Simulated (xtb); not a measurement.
# A xtb job on doublet [CH4GaNO2]−

Wanted: vibrations with a bias potential of [CH4GaNO2]−.

The results are computed with xtb 6.7.1.

4 further runs of the same task are left out: 1 that didn't finish, 3 set aside as unsound or not needed.

## 1. The molecule

[CH4GaNO2]−: 9 atoms, total charge -1, spin state doublet. SMILES of the parent species: `[NH2][GaH][C](=O)O`. The shape comes from GFN2-xTB, which is rough for such elements, and wasn't checked as a minimum. This is one conformer, not always the lowest. That shape belongs to the parent species and isn't relaxed for this state.

Bond lengths: N1–Ga2 1.811 Å, Ga2–C3 2.031 Å, C3–O4 1.200 Å, C3–O5 1.343 Å, N1–H6 1.015 Å, N1–H7 1.013 Å, Ga2–H8 1.561 Å, O5–H9 0.977 Å. Angles: N1–Ga2–C3 122.8°, Ga2–C3–O4 137.1°, Ga2–C3–O5 99.3°, O4–C3–O5 123.6°, N1–Ga2–H8 121.5°, C3–Ga2–H8 115.7°, Ga2–N1–H6 123.5°, Ga2–N1–H7 127.9°, C3–O5–H9 113.1°, H6–N1–H7 108.7°.

## 2. The job

input.inp

```
$chrg -1
$spin 1
$hess
   step=0.01
$symmetry
   desy=0.05
$thermo
   scale=0.97
$end
```

geom.xyz

```xyz
9

N     -0.66248     1.92627    -0.53210
Ga     0.44771     0.54109    -0.17565
C     -0.22409    -1.28999     0.38972
O     -1.28522    -1.81660     0.58254
O      0.95379    -1.92144     0.52102
H     -1.67406     1.85915    -0.48412
H     -0.41318     2.86658    -0.81410
H      1.99838     0.69043    -0.27871
H      0.85916    -2.85549     0.79141
```

Run with:

```
$ xtb geom.xyz --gfn 2 --bhess --alpb hexane --acc 300 --input input.inp --cma --wbo | tee geom.out
```

What it wrote:

```text
* xtb version 6.7.1
   ID    Z sym.   atoms
    1    7 N      1
    2   31 Ga     2
    3    6 C      3
    4    8 O      4, 5
    5    1 H      6-9

           -------------------------------------------------
          |                Calculation Setup                |
           -------------------------------------------------

          program call               : xtb geom.xyz --gfn 2 --bhess --alpb hexane --acc 300 --input input.inp --cma --wbo
          coordinate file            : geom.xyz
          omp threads                :                     1

           -------------------------------------------------
          |                 G F N 2 - x T B                 |
           -------------------------------------------------

[... 2 lines left out ...]
        zeta-weighting                 0.500000
[... 52 lines left out ...]
          :  -> SCF convergence          0.3000000E-03 Eh   :
          :  -> wf. convergence          0.3000000E-01 e    :
[... 12 lines left out ...]
   *** convergence criteria cannot be satisfied within 250 iterations ***
[... 1 line left out ...]
         #    Occupation            Energy/Eh            Energy/eV
      -------------------------------------------------------------
         1        2.0000           -4.7748838            -129.9312
       ...           ...                  ...                  ...
         9        2.0000           -0.6314585             -17.1829
        10        2.0000           -0.6168404             -16.7851
        11        2.0000           -0.5887094             -16.0196
[... 8 lines of this table left out ...]
        20                          0.0255523               0.6953
       ...                                ...                  ...
        29                          1.5271594              41.5561
      -------------------------------------------------------------
                  HL-Gap            0.1985505 Eh            5.4028 eV
             Fermi-level           -0.4517922 Eh          -12.2939 eV

 SCC (total)                   0 d,  0 h,  0 min,  0.335 sec
 SCC setup                      ...        0 min,  0.000 sec (  0.077%)
 Dispersion                     ...        0 min,  0.000 sec (  0.013%)
 classical contributions        ...        0 min,  0.000 sec (  0.003%)
 integral evaluation            ...        0 min,  0.001 sec (  0.269%)
 iterations                     ...        0 min,  0.332 sec ( 99.043%)
 molecular gradient             ...        0 min,  0.002 sec (  0.556%)
 printout                       ...        0 min,  0.000 sec (  0.035%)

########################################################################
[ERROR] Program stopped due to fatal error
-3- Single point calculation terminated
-2- xtb_calculator_singlepoint: Electronic structure method terminated
-1- scf: Self consistent charge iterator did not converge
########################################################################
```

Standard error:

```text
ERROR STOP
Error termination. Backtrace:
abnormal termination of xtb
```

Run time: 0.41 s. Hardware: 1 thread of Intel Xeon Platinum 8259CL at 2.50GHz (Skylake/Cascade Lake), shared host.

## 3. Diagnosis

The iterations ended before the threshold was met.

The telling line is `1- scf: Self consistent charge iterator did not converge`. 
